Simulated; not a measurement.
Run this with the DFT code, driven from Python and show what comes out.

Script `bde_ch7bossi.py`:
```python
import dft
from ase import Atoms


def single_point(molecule, charge=0, unpaired=0):
    calc = molecule.calculation().basis(gaussian='def2-TZVP').functional('hf').scf(lower_state_search='light')
    if charge:
        calc = calc.charge(charge)
    if unpaired:
        calc = calc.spin('collinear', total=unpaired)
    return calc.run().report['free_energy_ev']

def without(molecule, index):
    rest = dft.Crystal.molecule()
    for i, site in enumerate(molecule.cartesian_sites):
        if i != index:
            rest = rest.atom(site.symbol, site.position_ang)
    return rest


def main() -> None:
    atoms = Atoms(['B', 'Si', 'O', 'S', 'C', 'H', 'H', 'H', 'H', 'H', 'H', 'H'], positions=[
        (-1.4954, -0.0927, 1.0985),
        (-0.2722, -1.09, 0.0548),
        (1.1902, -1.1817, 0.8865),
        (0.1128, -0.1736, -1.881),
        (0.8941, 1.2815, -1.2505),
        (-2.0203, 0.9455, 0.6244),
        (-1.8178, -0.3934, 2.1782),
        (-0.7688, -2.4254, -0.1389),
        (1.0315, -1.729, 1.7336),
        (1.823, 0.9956, -0.678),
        (0.2162, 1.8536, -0.5267),
        (1.1835, 1.9544, -2.0667),
    ])
    molecule = dft.Crystal.molecule_from_ase(atoms)

    whole = single_point(molecule, 0)
    hydrogen = single_point(dft.Crystal.molecule().atom('H', (0, 0, 0)), 0, 1)
    print(f'E(molecule) = {whole:.5f} eV, E(H) = {hydrogen:.5f} eV')
    for index in [6, 7, 8]:
        radical = single_point(without(molecule, index), 0, 1)
        print(f'H{index}: homolysis {96.485332 * (radical + hydrogen - whole):.1f} kJ/mol')


if __name__ == '__main__':
    main()
```

```console
$ python bde_ch7bossi.py
E(molecule) = -22532.34648 eV, E(H) = -13.60052 eV
H6: homolysis 353.7 kJ/mol
H7: homolysis 303.1 kJ/mol
H8: homolysis 344.9 kJ/mol
```

What to keep in mind:
- The settings weren't tested for convergence.
- The geometry is a force-field or estimated start, not a minimum of this method, and the basis set is short of its limit. All parts are taken at fixed geometry, without zero-point energy.
- Hartree-Fock leaves correlation out, so bond, atomisation and ionisation energies come out well too low.
- Run time: 2.4 min on 1 thread of Arm Neoverse V1 (shared host), peak memory 0.93 GiB.
